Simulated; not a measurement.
# YHg: the cost of one run

Computed with an electronic-structure code (DFT PBE, scalar-relativistic, plane waves, PAW, unless a step's input says otherwise).

3 further runs of the same task are left out: 2 that didn't finish, 1 set aside as unsound or not needed.

### 1 The structure to begin with

The structure is cubic, space group Pm-3m (No. 221). The conventional cell has a = 3.682 Å, b = 3.682 Å, c = 3.682 Å, α = 90.00°, β = 90.00°, γ = 90.00°. Y (site symmetry m-3m) is surrounded by 8 Hg at 3.19 Å. Around Hg (site symmetry m-3m) lie 8 Y at 3.19 Å.

Coordinates:

```cif
data_structure
_symmetry_space_group_name_H-M 'Pm-3m'
_symmetry_Int_Tables_number 221
_cell_length_a 3.6820
_cell_length_b 3.6820
_cell_length_c 3.6820
_cell_angle_alpha 90.000
_cell_angle_beta 90.000
_cell_angle_gamma 90.000
_cell_volume 49.92
loop_
_atom_site_label
_atom_site_type_symbol
_atom_site_symmetry_multiplicity
_atom_site_Wyckoff_symbol
_atom_site_fract_x
_atom_site_fract_y
_atom_site_fract_z
_atom_site_occupancy
Y1 Y 1 b 0.50000 0.50000 0.50000 1
Hg1 Hg 1 a 0.00000 0.00000 0.00000 1
```

The structure comes from the Crystallography Open Database.

### 2 A change within a subgroup

The change: strain xx, yy, zz, yz, xz, xy = -0.8, -0.8, -0.8, +4.0, -4.0, +4.0 %.

Input file input.yaml:

```yaml
crystal:
  lattice:
    - [3.65431136, 0.14728, -0.14728]
    - [0.14728, 3.65431136, 0.14728]
    - [-0.14728, 0.14728, 3.65431136]
  atoms:
    - { symbol: "Y", position: [0.5, 0.5, 0.5] }
    - { symbol: Hg, position: [0.0, 0.0, 0.0] }
basis:
  ecutwfc: 420
kpoints:
  mp_grid: { grid: [12, 12, 12] }
hamiltonian:
  xc: pbe
scf:
  occupations: { method: gaussian, width: 0.1 }
output:
  forces: true
  stress: true
  eigenvalues: true
```

The run is started by

```bash
$ dft run input.yaml --threads 1 --pin off --max-ram 1331MiB --backend cpu --events-out ev --progress --plain --runs-dir out
```

**Question.** How long does this run take on 1 thread of an x86-64 CPU, shared host, and how much memory does it need?

About 16 s, with a peak of 0.45 GiB.
